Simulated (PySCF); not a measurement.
# C₃H₈BFO: a tour of settings

Aim: see how C₃H₈BFO (`BO[C@@H](F)CC`) answers to the choice of functional, basis, grid and SCF options.

Programs: PySCF 2.14.0, with density-fitted response routines of our own. Each step states its level of theory. These are calculated values for one molecule, in the gas phase or a continuum, unless marked as measured. Atoms count from 0, in the outputs and in this text.

## Step 1: Starting geometry

14 atoms, charge 0, multiplicity 1; geometry from: GFN2-xTB.

Bonds of the start (Å): B0–O1 1.33, O1–C2 1.38, C2–F3 1.38, C2–C4 1.53, C4–C5 1.52, B0–H6 1.17, B0–H7 1.18, C2–H8 1.10, C4–H9 1.09, C4–H10 1.09, C5–H11 1.09, C5–H12 1.09, C5–H13 1.09.

## Step 2: Nuclear shieldings: PBE0/pcSseg-1

Job settings and geometry (Å):

```
{"job": {"kind": "nmr", "xc": "PBE0", "basis": "pcSseg-1"}, "charge": 0, "multiplicity": 1}
B      2.117444    -0.867049     0.522827
O      1.243368    -0.467457    -0.394357
C      0.516878     0.707815    -0.336182
F      1.082106     1.581950    -1.241595
C     -0.941554     0.473833    -0.717644
C     -1.669962    -0.322578     0.356385
H      2.654489    -1.879612     0.293250
H      2.312407    -0.247606     1.507866
H      0.610405     1.200732     0.647723
H     -1.412612     1.447659    -0.861105
H     -0.957455    -0.064582    -1.666678
H     -1.671436     0.217709     1.300702
H     -1.184875    -1.283903     0.509265
H     -2.699881    -0.497383     0.057376
```

With the program's defaults for keys left out, this is: GIAO PBE0/pcSseg-1 NMR shielding, non-relativistic, gas phase.

Started as:

```sh
OMP_NUM_THREADS=1 python probes_run.py task.json out
```

One launch serves the whole session: the jobs run in the order shown.

Output:

```text
coarse grid: 11480 points
cycle   1  E = -318.5420354797  dE =  5.994e-01  |g| = 7.293e-01  |ddm| = 3.020e+00
cycle   2  E = -318.4506285752  dE =  9.141e-02  |g| = 1.051e+00  |ddm| = 1.094e+00
cycle   3  E = -318.6361458576  dE = -1.855e-01  |g| = 8.900e-02  |ddm| = 6.850e-01
cycle   4  E = -318.6374100051  dE = -1.264e-03  |g| = 4.260e-02  |ddm| = 8.036e-02
cycle   5  E = -318.6377451012  dE = -3.351e-04  |g| = 9.260e-03  |ddm| = 3.095e-02
cycle   6  E = -318.6377576426  dE = -1.254e-05  |g| = 3.480e-03  |ddm| = 8.438e-03
cycle   7  E = -318.6377599279  dE = -2.285e-06  |g| = 3.442e-04  |ddm| = 2.573e-03
final grid: 110624 points
cycle   8  E = -318.6908151900  dE = -4.072e-05  |g| = 1.057e-02  |ddm| = 2.293e-02
cycle   9  E = -318.6907963906  dE =  1.880e-05  |g| = 1.498e-02  |ddm| = 1.489e-02
cycle  10  E = -318.6908371023  dE = -4.071e-05  |g| = 1.278e-03  |ddm| = 8.986e-03
cycle  11  E = -318.6908374483  dE = -3.460e-07  |g| = 3.098e-04  |ddm| = 1.238e-03
cycle  12  E = -318.6908374652  dE = -1.686e-08  |g| = 1.148e-04  |ddm| = 2.735e-04
cycle  13  E = -318.6908374670  dE = -1.867e-09  |g| = 3.224e-05  |ddm| = 7.705e-05
cycle  14  E = -318.6908374672  dE = -1.894e-10  |g| = 5.616e-06  |ddm| = 2.794e-05
converged SCF energy = -318.6908374672

GIAO shielding tensors (ppm)
atom      isotropic    diamagn.    paramagn.     s11        s22        s33       span
  0 B       53.172     195.155    -141.983     12.760     45.709    101.047     88.287
  1 O       70.694     396.143    -325.450    -97.349      2.897    306.534    403.883
  2 C       64.704     241.994    -177.290     49.431     66.640     78.042     28.611
  3 F      297.219     472.484    -175.265    192.066    330.819    368.772    176.705
  4 C      153.366     248.386     -95.020    139.276    149.641    171.180     31.904
  5 C      176.509     248.643     -72.134    169.980    172.384    187.164     17.184
  6 H       26.615      30.266      -3.651     25.966     26.160     27.718      1.752
  7 H       26.393      30.757      -4.364     24.563     26.637     27.981      3.417
  8 H       26.087      30.900      -4.813     23.565     26.627     28.069      4.505
  9 H       29.797      29.830      -0.033     25.350     29.078     34.963      9.614
 10 H       29.620      30.080      -0.460     26.040     28.616     34.204      8.164
 11 H       30.952      30.408       0.544     26.825     28.742     37.289     10.464
 12 H       30.846      30.938      -0.091     26.149     30.068     36.321     10.173
 13 H       30.505      28.457       2.048     26.095     27.635     37.786     11.691
```

It took 52 s on 1 thread, shared host.

The references, computed at this level on geometries of the same kind, shield at (ppm): ¹H TMS 31.72, ¹³C TMS 186.9, ¹⁹F CFCl3 170.9, ¹⁷O H2O 336.1, ¹¹B BF3·OEt2 100.1. Their shielding less the atom's gives the shift. The references are single molecules in the gas phase, so shifts against H2O, NH3, PH3, H3PO4 or CFCl3 are not on the usual liquid scales and can be off by tens of ppm. Atoms listed in one row are averaged.

```tsv
atoms	environment	σ (ppm)	δ (ppm)	δ scaled to CDCl3
C2	sp3 CH bonded to F and O	64.7	122.2	117.4
C4	sp3 CH2	153.4	33.6	30.8
C5	methyl carbon	176.5	10.4	8.3
H8	hydrogen on an sp3 CH bonded to F and O	26.09	5.63	5.41
H6, H7	hydrogen on a boron bonded to O	26.50	5.21	–
H10	hydrogen on an sp3 CH2	29.62	2.10	2.08
H9	hydrogen on an sp3 CH2	29.80	1.92	1.92
H11, H12, H13	hydrogen on a methyl carbon	30.77	0.95	1.00
B0	boron bonded to O, 2 H	53.2	46.9	–
O1	oxygen bonded to C, B	70.7	265.4	–
F3	fluorine on an sp3 carbon	297.2	-126.3	–
```

The scaled column applies a straight-line fit of computed shieldings to shifts measured in CDCl3, and one for carbons that bear F (root-mean-square error 0.16 ppm for H, 1.9 ppm for C).

Charges from the same density, by scheme (e):

```tsv
atoms	Mulliken	IAO	Hirshfeld	ESP fit
B0	0.29	0.15	0.17	0.51
O1	-0.45	-0.34	-0.14	-0.37
C2	0.44	0.37	0.14	0.38
F3	-0.32	-0.32	-0.12	-0.27
C4	-0.27	-0.28	-0.08	-0.06
C5	-0.31	-0.42	-0.12	-0.28
```

Mayer bond orders: B0–O1 1.24, O1–C2 0.90, C2–F3 0.92, C2–C4 1.01, C4–C5 1.05.

The fields below are evaluated on a grid from the run's orbitals.

Frontier orbitals at PBE0/pcSseg-1, with the share of their density that lies nearest to each atom:

```tsv
orbital	energy (eV)	lies on
HOMO	-8.91	O1 30 %; H6, H7 about 21 % each; B0 8 %
LUMO	-0.57	B0 47 %; H6, H7 about 16 % each; O1 13 %
```

ELF in a plane through or near 7 of the atoms.

Ten even steps from ' ' (0.00) to '@' (1.00):
```
                                                        
                                                        
                                                        
                    ....::::..                          
                  ::++##%%%%**::                        
                  --##%%++####..  ..**++..              
                    --**####--  --%%@@@@##..            
                      ::++==++==**@@@@@@%%..            
              ..==****##++::@@##::::%%##::              
          ......==########==##**..--++..                
        ..====  ##==%%##++..  ++@@%%**++****::          
      ..--**##::::..****--  ..++==..--@@@@@@%%          
      ..--**%%##--..::::    %%@@@@****@@@@@@%%..        
        ..==**++::        --@@@@@@%%++%%@@@@**          
            ....          ::@@@@@@**....::::            
                            ::++--..                    
                                                        
                                                        
                                                        
                                                        
```
The map spans 11.2 Å across and 9.6 Å up, centred on the molecule. Atoms in the plane (x, y in Å): B0 (-2.3, -0.4), C2 (-0.3, 0.9), F3 (-0.5, 2.2), C4 (1.1, 0.6), C5 (1.5, -0.9), H12 (0.8, -1.6), H13 (2.5, -1.1).

log10 of the density (e/Å³) in the same plane.

Values, 10 rows by 14 columns:
```
-4.0 -4.0 -4.0 -4.0 -4.0 -4.0 -4.0 -4.0 -4.0 -4.0 -4.0 -4.0 -4.0 -4.0
-4.0 -4.0 -4.0 -4.0 -4.0 -2.6 -2.1 -2.5 -3.9 -4.0 -4.0 -4.0 -4.0 -4.0
-4.0 -4.0 -4.0 -4.0 -2.5 -0.7  0.3 -0.5 -2.1 -2.4 -2.9 -4.0 -4.0 -4.0
-4.0 -4.0 -3.8 -3.1 -2.0 -0.5  0.6 -0.3 -0.8 -0.5 -1.5 -3.0 -4.0 -4.0
-4.0 -3.4 -2.6 -1.6 -0.8  0.0  0.3  0.2  1.2  0.0 -1.3 -2.8 -4.0 -4.0
-4.0 -2.8 -1.7 -0.5  1.7  0.2 -0.3 -0.8  0.1  0.0 -0.8 -2.0 -3.3 -4.0
-4.0 -2.8 -1.7 -0.7 -0.7 -1.2 -1.6 -0.7  0.2  0.1 -0.1 -1.6 -3.0 -4.0
-4.0 -3.5 -2.7 -2.2 -2.2 -2.7 -2.6 -1.4 -1.0 -1.4 -1.7 -2.6 -3.7 -4.0
-4.0 -4.0 -4.0 -3.6 -3.7 -4.0 -3.8 -3.1 -2.8 -3.0 -3.4 -4.0 -4.0 -4.0
-4.0 -4.0 -4.0 -4.0 -4.0 -4.0 -4.0 -4.0 -4.0 -4.0 -4.0 -4.0 -4.0 -4.0
```
The map spans 11.2 Å across and 9.6 Å up, centred on the molecule. Atoms in the plane (x, y in Å): B0 (-2.3, -0.4), C2 (-0.3, 0.9), F3 (-0.5, 2.2), C4 (1.1, 0.6), C5 (1.5, -0.9), H12 (0.8, -1.6), H13 (2.5, -1.1).

On the surface of density 0.002 e/bohr³ the electrostatic potential runs from -1.02 V near F3 to 1.18 V near B0.

## Step 3: Ultraviolet spectrum: PBE0/def2-SVPD

The job, as its differences from that of step 2:

```diff
@@ -1,2 +1,2 @@
-{"job": {"kind": "nmr", "xc": "PBE0", "basis": "pcSseg-1"}, "charge": 0, "multiplicity": 1}
+{"job": {"kind": "uv", "xc": "PBE0", "basis": "def2-SVPD", "nstates": 6, "ntriplets": 2}, "charge": 0, "multiplicity": 1}
 B      2.117444    -0.867049     0.522827
```

Level: TDDFT PBE0/def2-SVPD, vertical, gas phase, core orbitals frozen in the response.

Output:

```text
coarse grid: 11480 points
cycle   1  E = -318.3625859850  dE =  5.500e-01  |g| = 6.877e-01  |ddm| = 5.152e+00
cycle   2  E = -318.2732802815  dE =  8.931e-02  |g| = 9.983e-01  |ddm| = 1.990e+00
cycle   3  E = -318.4514507625  dE = -1.782e-01  |g| = 8.722e-02  |ddm| = 1.186e+00
cycle   4  E = -318.4527449698  dE = -1.294e-03  |g| = 3.905e-02  |ddm| = 1.358e-01
cycle   5  E = -318.4530528754  dE = -3.079e-04  |g| = 9.004e-03  |ddm| = 4.548e-02
cycle   6  E = -318.4530652975  dE = -1.242e-05  |g| = 3.366e-03  |ddm| = 1.229e-02
cycle   7  E = -318.4530674961  dE = -2.199e-06  |g| = 2.954e-04  |ddm| = 4.017e-03
final grid: 110624 points
cycle   8  E = -318.5059559140  dE = -4.018e-05  |g| = 9.976e-03  |ddm| = 1.020e-01
cycle   9  E = -318.5059386287  dE =  1.729e-05  |g| = 1.405e-02  |ddm| = 2.952e-02
cycle  10  E = -318.5059763894  dE = -3.776e-05  |g| = 1.174e-03  |ddm| = 1.583e-02
cycle  11  E = -318.5059766973  dE = -3.079e-07  |g| = 2.804e-04  |ddm| = 1.752e-03
cycle  12  E = -318.5059767121  dE = -1.488e-08  |g| = 1.040e-04  |ddm| = 4.669e-04
cycle  13  E = -318.5059767139  dE = -1.719e-09  |g| = 3.581e-05  |ddm| = 1.295e-04
cycle  14  E = -318.5059767141  dE = -2.323e-10  |g| = 5.702e-06  |ddm| = 5.537e-05
converged SCF energy = -318.5059767141

Static polarisability (au): isotropic 56.452, principal 51.344 54.313 63.700

Singlet excitations
state   eV       nm        f      main configurations
  1   6.3507    195.2   0.00009   H->L 0.95
  2   7.4931    165.5   0.01711   H-1->L 0.92
  3   8.5304    145.3   0.02373   H-2->L 0.94
  4   8.5700    144.7   0.04398   H->L+1 0.86
  5   8.8759    139.7   0.05145   H-3->L 0.85, H-5->L 0.08
  6   8.9692    138.2   0.07936   H-4->L 0.50, H-5->L 0.22, H-1->L+1 0.10

Triplet excitations (Tamm-Dancoff, eV): 5.7027 7.0799
```

Run time: 70 s. Hardware: 1 thread, shared host.

Frontier orbitals and where they lie:

```tsv
orbital	eV	atoms
HOMO−3	-10.59	F3 22 %, C4 22 %, C5 21 %
HOMO−2	-10.19	C4 26 %, C5 24 %, H9 12 %
HOMO−1	-9.48	F3 20 %, C2 18 %, C4 17 %
HOMO	-8.93	O1 33 %, B0 24 %, H7 14 %
LUMO	-0.68	B0 49 %, O1 22 %, H7 12 %
LUMO+1	0.68	B0 28 %, C5 19 %, H11 8 %
LUMO+2	1.18	B0 33 %, C5 10 %, H13 10 %
```

With each of the 6 states as a Gaussian band of 0.4 eV half-width at 1/e, the curve within the window shown has maxima at 166 nm (ε 690), 141 nm (ε 6,600) L/(mol cm). Beyond the last state computed it falls off for lack of states. The curve at chosen wavelengths:

| nm | ε (L/mol/cm) |
| --- | --- |
| 134 | 2739 |
| 137 | 5237 |
| 140 | 6584 |
| 144 | 5589 |
| 147 | 3799 |
| 150 | 2098 |
| 153 | 973 |
| 157 | 446 |
| 160 | 497 |
| 163 | 640 |
| 166 | 694 |
| 170 | 554 |
| 173 | 371 |
| 176 | 208 |
| 179 | 100 |
| 183 | 31 |
| 186 | 12 |
| 189 | 6 |
| 192 | 4 |
| 196 | 4 |
| 199 | 3 |
| 202 | 3 |
| 205 | 2 |
| 209 | 1 |
| 212 | 1 |
| 215 | 0 |

Leading natural transition orbitals of singlet state 6: the hole lies on O1 40 %; F3 12 %; B0 8 %; the particle on B0 45 %; H6, H7 about 18 % each; O1 12 %.

Leading natural transition orbitals of singlet state 1: the hole lies on H6, H7 about 27 % each; O1 28 %; B0 11 %; the particle on B0 48 %; H6, H7 about 17 % each; O1 13 %.

Ground-state properties from the same run:

```tsv
property	computed
dipole moment (D)	2.15
polarisability (Å³)	8.37
HOMO–LUMO gap (eV)	8.25
−ε(HOMO) (eV)	8.93
```

## Step 4: NMR shieldings: revPBE/MINI

The job, as its differences from that of step 3:

```diff
@@ -1,2 +1,2 @@
-{"job": {"kind": "uv", "xc": "PBE0", "basis": "def2-SVPD", "nstates": 6, "ntriplets": 2}, "charge": 0, "multiplicity": 1}
+{"job": {"kind": "nmr", "xc": "revPBE", "basis": "MINI", "pop": false, "grid": 0, "scf": {"max_cycle": 72}}, "charge": 0, "multiplicity": 1}
 B      2.117444    -0.867049     0.522827
```

With the program's defaults for keys left out, this is: GIAO revPBE/MINI NMR shielding, non-relativistic, gas phase.

Output:

```text
final grid: 11480 points
cycle   1  E = -316.3871299289  dE =  7.520e-01  |g| = 5.556e-01  |ddm| = 5.308e+00
cycle   2  E = -316.1476705652  dE =  2.395e-01  |g| = 1.089e+00  |ddm| = 2.284e+00
cycle   3  E = -316.4799481607  dE = -3.323e-01  |g| = 1.747e-01  |ddm| = 1.511e+00
cycle   4  E = -316.4896186141  dE = -9.670e-03  |g| = 3.433e-02  |ddm| = 3.110e-01
cycle   5  E = -316.4899274719  dE = -3.089e-04  |g| = 1.166e-02  |ddm| = 6.389e-02
cycle   6  E = -316.4899783881  dE = -5.092e-05  |g| = 1.738e-03  |ddm| = 2.249e-02
cycle   7  E = -316.4899794912  dE = -1.103e-06  |g| = 4.183e-04  |ddm| = 3.369e-03
cycle   8  E = -316.4899795483  dE = -5.702e-08  |g| = 6.532e-05  |ddm| = 7.946e-04
cycle   9  E = -316.4899795499  dE = -1.592e-09  |g| = 1.519e-05  |ddm| = 1.313e-04
cycle  10  E = -316.4899795499  dE = -7.367e-11  |g| = 3.710e-06  |ddm| = 3.129e-05
converged SCF energy = -316.4899795499

GIAO shielding tensors (ppm)
atom      isotropic    diamagn.    paramagn.     s11        s22        s33       span
  0 B      106.082     193.652     -87.570     82.743    101.926    133.578     50.835
  1 O      103.757     376.279    -272.522   -224.437     80.113    455.595    680.033
  2 C      120.919     238.688    -117.770    102.032    119.544    141.180     39.148
  3 F      321.884     456.814    -134.929    242.526    285.735    437.391    194.864
  4 C      190.173     233.993     -43.819    181.159    188.346    201.015     19.856
  5 C      201.135     237.906     -36.771    197.453    199.481    206.470      9.016
  6 H       24.707      28.279      -3.572     23.305     24.886     25.929      2.624
  7 H       24.681      28.144      -3.463     22.579     24.880     26.586      4.007
  8 H       25.442      24.945       0.497     22.244     24.922     29.159      6.915
  9 H       28.464      27.491       0.973     21.886     27.563     35.944     14.058
 10 H       28.117      25.528       2.589     22.652     26.963     34.737     12.084
 11 H       29.891      25.268       4.623     24.713     27.693     37.268     12.555
 12 H       30.072      23.589       6.483     23.861     29.371     36.985     13.124
 13 H       29.309      27.850       1.459     23.494     25.990     38.442     14.948
```

Wall time 4.1 s (1 thread, shared host).

It converged, yet the result is unsound: grid level 0 is too coarse; the basis MINI is minimal. Its shieldings differ from those of step 2 (PBE0/pcSseg-1) by up to 56 ppm (C2).

## Step 5: Nuclear shieldings: CAM-B3LYP/pcSseg-1 in acetone

The job, as its differences from that of step 4:

```diff
@@ -1,2 +1,2 @@
-{"job": {"kind": "nmr", "xc": "revPBE", "basis": "MINI", "pop": false, "grid": 0, "scf": {"max_cycle": 72}}, "charge": 0, "multiplicity": 1}
+{"job": {"kind": "nmr", "xc": "CAM-B3LYP", "basis": "pcSseg-1", "solvent": "acetone", "pop": false}, "charge": 0, "multiplicity": 1}
 B      2.117444    -0.867049     0.522827
```

Level: GIAO CAM-B3LYP/pcSseg-1 NMR shielding, non-relativistic, IEF-PCM acetone.

Output:

```text
coarse grid: 11480 points
cycle   1  E = -318.7595018448  dE =  7.253e-01  |g| = 7.769e-01  |ddm| = 2.987e+00
cycle   2  E = -318.7244335779  dE =  3.507e-02  |g| = 9.528e-01  |ddm| = 9.013e-01
cycle   3  E = -318.8651376572  dE = -1.407e-01  |g| = 5.498e-02  |ddm| = 5.080e-01
cycle   4  E = -318.8655792900  dE = -4.416e-04  |g| = 3.357e-02  |ddm| = 5.241e-02
cycle   5  E = -318.8657992167  dE = -2.199e-04  |g| = 7.136e-03  |ddm| = 2.424e-02
cycle   6  E = -318.8658061478  dE = -6.931e-06  |g| = 2.963e-03  |ddm| = 5.948e-03
final grid: 110624 points
cycle   7  E = -318.9277167544  dE = -3.341e-05  |g| = 4.283e-03  |ddm| = 1.384e-02
cycle   8  E = -318.9277159858  dE =  7.687e-07  |g| = 5.027e-03  |ddm| = 4.762e-03
cycle   9  E = -318.9277201715  dE = -4.186e-06  |g| = 4.335e-04  |ddm| = 2.642e-03
cycle  10  E = -318.9277202043  dE = -3.280e-08  |g| = 1.875e-04  |ddm| = 3.900e-04
cycle  11  E = -318.9277202116  dE = -7.374e-09  |g| = 4.844e-05  |ddm| = 1.757e-04
cycle  12  E = -318.9277202120  dE = -3.547e-10  |g| = 1.641e-05  |ddm| = 3.690e-05
converged SCF energy = -318.9277202120

GIAO shielding tensors (ppm)
atom      isotropic    diamagn.    paramagn.     s11        s22        s33       span
  0 B       50.215     194.298    -144.083      7.703     43.135     99.807     92.105
  1 O       76.919     398.018    -321.099    -85.867      4.195    312.428    398.295
  2 C       60.435     242.251    -181.816     43.167     63.022     75.116     31.950
  3 F      309.777     474.146    -164.369    204.811    342.723    381.797    176.986
  4 C      150.633     247.522     -96.889    135.387    146.664    169.849     34.463
  5 C      175.344     247.455     -72.111    168.434    171.412    186.187     17.752
  6 H       26.817      30.484      -3.667     26.145     26.330     27.978      1.833
  7 H       26.514      30.889      -4.375     24.743     26.621     28.178      3.435
  8 H       25.846      30.784      -4.938     23.370     26.266     27.901      4.531
  9 H       29.679      29.552       0.127     25.266     28.988     34.782      9.516
 10 H       29.682      30.095      -0.413     26.134     28.794     34.118      7.984
 11 H       30.797      30.307       0.490     26.636     28.620     37.136     10.500
 12 H       30.872      31.060      -0.188     26.159     30.174     36.281     10.121
 13 H       30.489      28.272       2.217     26.096     27.639     37.733     11.638
```

It took 43 s on 1 thread, shared host.

Key values: σ C2 60.4, C4 150.6, C5 175.3, B0 50.2, H8 25.85, H6 26.67 ppm (means over like atoms).

[end of part 1 of 2]
